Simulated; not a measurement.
**A single-point run on TiAu**

Program: an electronic-structure code. Level of theory: DFT, PBE, no spin polarisation, plane waves, PAW. These are calculated values, not measurements.

### 1 The system as given

The structure is orthorhombic, space group Pmma (No. 51). The conventional cell has a = 4.662 Å, b = 3.801 Å, c = 7.068 Å, α = 90.00°, β = 90.00°, γ = 90.00°. Around Ti (site symmetry mm2) lie 4 Au at 2.53 to 2.54 Å. Around Au (site symmetry mm2) lie 6 Au at 2.30 to 2.60 Å and 5 Ti at 2.41 to 2.65 Å. Ti (site symmetry mm2) has 3 Au at 2.41 to 2.65 Å as nearest neighbours. Au (site symmetry 2/m) has 6 Au at 2.30 to 2.33 Å and 2 Ti at 2.54 Å as nearest neighbours.

Coordinates:

```xyz
8
Lattice="4.6623 0.0000 0.0000 0.0000 3.8014 0.0000 0.0000 0.0000 7.0681" Properties=species:S:1:pos:R:3 pbc="T T T"
Ti    1.1656    1.9007    1.2816
Ti    3.4967    1.9007    5.7865
Au    1.1656    0.0000    2.9571
Au    3.4967    0.0000    4.1109
Ti    1.1656    0.0000    5.3666
Ti    3.4967    0.0000    1.7015
Au    0.0000    1.9007    3.5340
Au    2.3311    1.9007    3.5340
```

The run starts from a saved solution of this cell (checkpoint.read), perhaps found on another mesh.

### 2 The calculation

File input.yaml:

```yaml
crystal:
  lattice:
    - [4.662296, 0.0, 0.0]
    - [0.0, 3.801357, 0.0]
    - [0.0, 0.0, 7.068082]
  atoms:
    - { symbol: Ti, position: [0.25, 0.5, 0.18132] }
    - { symbol: Ti, position: [0.75, 0.5, 0.81868] }
    - { symbol: Au, position: [0.25, 0.0, 0.41838] }
    - { symbol: Au, position: [0.75, 0.0, 0.58162] }
    - { symbol: Ti, position: [0.25, 0.0, 0.75927] }
    - { symbol: Ti, position: [0.75, 0.0, 0.24073] }
    - { symbol: Au, position: [0.0, 0.5, 0.5] }
    - { symbol: Au, position: [0.5, 0.5, 0.5] }
  symmetry: { tolerance: 0.0003 }
kpoints:
  mp_grid: { grid: [6, 7, 4], shift: [0, 0, 0] }
  band_path:
    path:
      - [0.0, 0.0, 0.0]
      - [0.5, 0.0, 0.0]
      - [0.5, 0.5, 0.0]
      - [0.0, 0.5, 0.0]
      - [0.0, 0.0, 0.0]
      - [0.0, 0.0, 0.5]
      - [0.5, 0.0, 0.5]
      - [0.5, 0.5, 0.5]
      - [0.0, 0.5, 0.5]
      - [0.0, 0.0, 0.5]
      - [0.5, 0.0, 0.0]
    npoints: 6
magnetization:
  spin_polarized: false
scf:
  occupations: { method: methfessel_paxton, width: 0.0121 }
  lower_state_search: "off"
  max_iter: 200
hamiltonian:
  pseudopotentials: { kind: paw }
  xc: pbe
basis:
  ecutwfc: 420
  fft_grid_basis: typed
output:
  forces: true
  stress: true
  eigenvalues: true
  bader: true
  populations: true
  elf: true
  write_potential: true
  volumetric_format: npy
  dos:
    e_range: [-12, 8]
    de: 0.05
    projected: { site_lists: { Au: [Au], Ti: [Ti] } }
  write_density: true
checkpoint:
  read: saved_state
```

Command:

```bash
dft run input.yaml --threads 1 --pin off --max-ram 2560MiB --backend cpu --events-out ev --progress --plain --runs-dir out
```

Q: Estimate wall time and peak memory on 1 thread of an Arm CPU, shared host.

About 3.1 min, with a peak of 0.7 GiB.
